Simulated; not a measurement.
# NiPt3: the cost of one run

Method: DFT PBE, scalar-relativistic, plane waves, PAW.

4 further runs of the same task are left out: 2 that didn't finish, 2 set aside as unsound or not needed.

## (1) Starting point

The structure is tetragonal, space group P4/mmm (No. 123). Conventional cell: a = 2.767 Å, b = 2.767 Å, c = 7.599 Å, α = 90.00°, β = 90.00°, γ = 90.00°. Ni (site symmetry 4/mmm) has 8 Pt at 2.62 Å and 4 Ni at 2.77 Å as nearest neighbours. Around Pt (site symmetry 4mm) lie 4 Ni at 2.62 Å and 8 Pt at 2.77 to 2.84 Å. Pt (site symmetry 4/mmm) is surrounded by 12 Pt at 2.77 to 2.84 Å.

Structure file:

```
Ni Pt
1.0
     2.76667    0.00000    0.00000
     0.00000    2.76667    0.00000
     0.00000    0.00000    7.59940
Ni Pt
1 3
Direct
  0.00000 0.00000 0.00000
  0.50000 0.50000 0.22955
  0.00000 0.00000 0.50000
  0.50000 0.50000 0.77045
```

It is the end of an earlier relaxation with the same method, from a generated guess; it is a trial structure. At a tolerance of 0.05 Å it has space group P4/mmm (No. 123); it has 14.54 Å³/atom, an uncorrected energy of -0.05 eV/atom over the elements and, on its mesh, gap none (metal).

## (2) Volume × 0.97

The input, input.yaml:

```yaml
crystal:
  lattice:
    - [2.738718319, 0.0, 0.0]
    - [0.0, 2.738718319, 0.0]
    - [0.0, 0.0, 7.5226372406]
  atoms:
    - { symbol: Ni, position: [0.0, 0.0, 0.0], spin: 0.96 }
    - { symbol: Pt, position: [0.5, 0.5, 0.2295475364], spin: 0.38 }
    - { symbol: Pt, position: [0.0, 0.0, 0.5], spin: 0.24 }
    - { symbol: Pt, position: [0.5, 0.5, 0.7704524636], spin: 0.38 }
basis:
  ecutwfc: 420
kpoints:
  mp_grid: { grid: [16, 16, 6] }
hamiltonian:
  xc: pbe
scf:
  occupations: { method: gaussian, width: 0.1 }
output:
  forces: true
  stress: true
  eigenvalues: true
  populations: true
magnetization:
  spin_polarized: true
relax:
  adjacent_minimum: "off"
  f_tol: 0.01
  max_steps: 30
  cell: { stress_tol: 0.1, fix: [volume] }
```

Command:

```
> dft run input.yaml --threads 1 --pin off --max-ram 2560MiB --backend cpu --events-out ev --progress --plain --runs-dir out
```

**Question.** How long does this run take on 1 thread of AMD EPYC 9R45 (Zen 5), shared host, and how much memory does it need?

About 89 s, with a peak of 0.93 GiB.
